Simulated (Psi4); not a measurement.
# BrCl (bromine chloride): PBE0/def2-TZVPD (sweep point 4)

Aim: the vertical ionisation energy of BrCl (bromine chloride) at PBE0/def2-TZVPD (sweep point 4), from 2 runs. 

Program for the calculation: Psi4 1.11.

4 further runs of the same task are left out: 4 set aside as unsound or not needed.

### Step 1. The molecule

BrCl: 2 atoms, total charge 0, spin state singlet. As SMILES, `ClBr`. The bond length is the measured one.

Bond lengths: Cl1–Br2 2.136 Å.

### Step 2. The energy at PBE0/def2-TZVPD (sweep point 4)

The input, input.dat:

```
memory 1600 MB

molecule m {
  0 1
  Cl     0.00000000     0.00000000     0.00000000
  Br     0.00000000     0.00000000     4.03657783
  units bohr
  symmetry c1
}

set {
  basis def2-TZVPD
  puream true
  scf_type pk
  dft_radial_points 50
  dft_spherical_points 194
}

e, wfn = energy("pbe0", return_wfn=True)
```

The run is started by

```
psi4 input.dat output.dat -n 1
```

output.dat (excerpt; [...] marks lines left out):

```text
[...]
  Running in c1 symmetry.
[...]
  Nuclear repulsion =  147.402087872042841
[...]
  Multiplicity = 1
[...]
  Nalpha       = 26
  Nbeta        = 26
[...]
    Number of basis functions: 103
[...]
   @RKS iter   1: -3033.61349503039128   -1.27697e+00   1.43317e-02 DIIS/ADIIS
[...]
   @RKS iter   8: -3033.90068081412210   -1.25679e-08   2.61897e-07 DIIS
[...]
    Orbital Energies [Eh]
    ---------------------
    Doubly Occupied:
       1A   -483.312835     2A   -101.751056     3A    -62.712547
       4A    -56.487972     5A    -56.482325     6A    -56.482325
       7A     -9.574481     8A     -8.830623     9A     -7.311294
      10A     -7.298980    11A     -7.298980    12A     -6.645815
      13A     -6.627911    14A     -6.627911    15A     -2.730327
      16A     -2.725262    17A     -2.725262    18A     -2.710765
      19A     -2.710719    20A     -0.921124    21A     -0.769679
      22A     -0.465943    23A     -0.404991    24A     -0.404991
      25A     -0.308642    26A     -0.308642
[...]
  @RKS Final Energy: -3033.90068081412210
   => Energetics <=
    Nuclear Repulsion Energy =            147.4020878720428414
    One-Electron Energy =               -4510.4484631109535258
    Two-Electron Energy =                1418.9836031886804903
    DFT Exchange-Correlation Energy =     -89.8379087638921447
    Empirical Dispersion Energy =           0.0000000000000000
    VV10 Nonlocal Energy =                  0.0000000000000000
    Total Energy =                      -3033.9006808141220972
[...]
 Multipole Moments:
 ------------------------------------------------------------------------------------
     Multipole            Electronic (a.u.)      Nuclear  (a.u.)        Total (a.u.)
 ------------------------------------------------------------------------------------
 L = 1.  Multiply by 2.5417464519 to convert [e a0] to [Debye]
 Dipole X            :          0.0000000            0.0000000            0.0000000
 Dipole Y            :          0.0000000            0.0000000            0.0000000
 Dipole Z            :          4.3504397           -4.1717849            0.1786548
 Magnitude           :                                                    0.1786548
[...]
```

It took 3.3 s on 1 thread of Intel Xeon 6975P-C (Granite Rapids), shared host; peak memory 0.49 GiB.

### Step 3. The doublet cation, same level

The input, input.dat:

```
memory 1600 MB

molecule geom {
  1 2
  Cl     0.00000000     0.00000000     0.00000000
  Br     0.00000000     0.00000000     4.03657783
  units bohr
  symmetry c1
}

set globals {
  reference            uks
  puream               true
  scf_type             pk
  dft_radial_points    50
  dft_spherical_points 194
  maxiter              150
}

e, wfn = energy("pbe0/def2-TZVPD", return_wfn=True)
print_variables()
```

The run is started by

```
psi4 input.dat output.dat -n 1
```

output.dat (excerpt; [...] marks lines left out):

```text
[...]
  Running in c1 symmetry.
[...]
  Nuclear repulsion =  147.402087872042841
[...]
  Multiplicity = 2
[...]
  Nalpha       = 26
  Nbeta        = 25
[...]
    Number of basis functions: 103
[...]
   @UKS iter   1: -3033.23924302796286   -9.02717e-01   1.37965e-02 DIIS/ADIIS
[...]
   @UKS iter  10: -3033.49753185527243   -1.42495e-08   4.57804e-07 DIIS
[...]
   @S^2 Observed:                7.543162646E-01
[...]
    Orbital Energies [Eh]
    ---------------------
    Alpha Occupied:
       1A   -483.641694     2A   -102.068315     3A    -63.038673
       4A    -56.813231     5A    -56.812713     6A    -56.807085
       7A     -9.886851     8A     -9.155979     9A     -7.622005
      10A     -7.619480    11A     -7.608312    12A     -6.966924
      13A     -6.963371    14A     -6.947726    15A     -3.055022
      16A     -3.054475    17A     -3.043011    18A     -3.038957
      19A     -3.036170    20A     -1.223058    21A     -1.078578
      22A     -0.755023    23A     -0.713597    24A     -0.685073
      25A     -0.625113    26A     -0.592447
    Alpha Virtual:
[...]
  @UKS Final Energy: -3033.49753185527243
   => Energetics <=
    Nuclear Repulsion Energy =            147.4020878720428414
    One-Electron Energy =               -4494.2045559855323518
    Two-Electron Energy =                1402.8770722180217945
    DFT Exchange-Correlation Energy =     -89.5721359598052373
    Empirical Dispersion Energy =           0.0000000000000000
    VV10 Nonlocal Energy =                  0.0000000000000000
    Total Energy =                      -3033.4975318552728822
[...]
 Multipole Moments:
 ------------------------------------------------------------------------------------
     Multipole            Electronic (a.u.)      Nuclear  (a.u.)        Total (a.u.)
 ------------------------------------------------------------------------------------
 L = 1.  Multiply by 2.5417464519 to convert [e a0] to [Debye]
 Dipole X            :         -0.0000000            0.0000000           -0.0000000
 Dipole Y            :         -0.0000000            0.0000000           -0.0000000
 Dipole Z            :          3.9305071           -4.1717849           -0.2412778
 Magnitude           :                                                    0.2412778
[...]
```

Wall time 3.9 s (1 thread of Intel Xeon 6975P-C (Granite Rapids), shared host); peak memory 0.5 GiB.

### Step 4. Results

Level: PBE0/def2-TZVPD (sweep point 4).

| quantity | value |
| --- | --- |
| singlet BrCl: total energy | -3033.90068 Eh |
| singlet BrCl: dipole moment | 0.45 D |
| singlet BrCl: HOMO energy | -8.40 eV |
| singlet BrCl: LUMO energy | -3.42 eV |
| singlet BrCl: HOMO–LUMO gap | 4.98 eV |
| doublet cation: total energy | -3033.49753 Eh |
| doublet cation: HOMO energy (highest over α and β) | -15.87 eV |
| doublet cation: LUMO energy (lowest over α and β) | -13.56 eV |
| doublet cation: ⟨S²⟩ | 0.754 |
| vertical ionisation energy (to the doublet cation) | 10.970 eV |

The vertical ionisation energy comes to 10.97 eV (1058 kJ/mol). The negative HOMO energy of the first species, 8.40 eV, lies 2.57 eV below that difference.
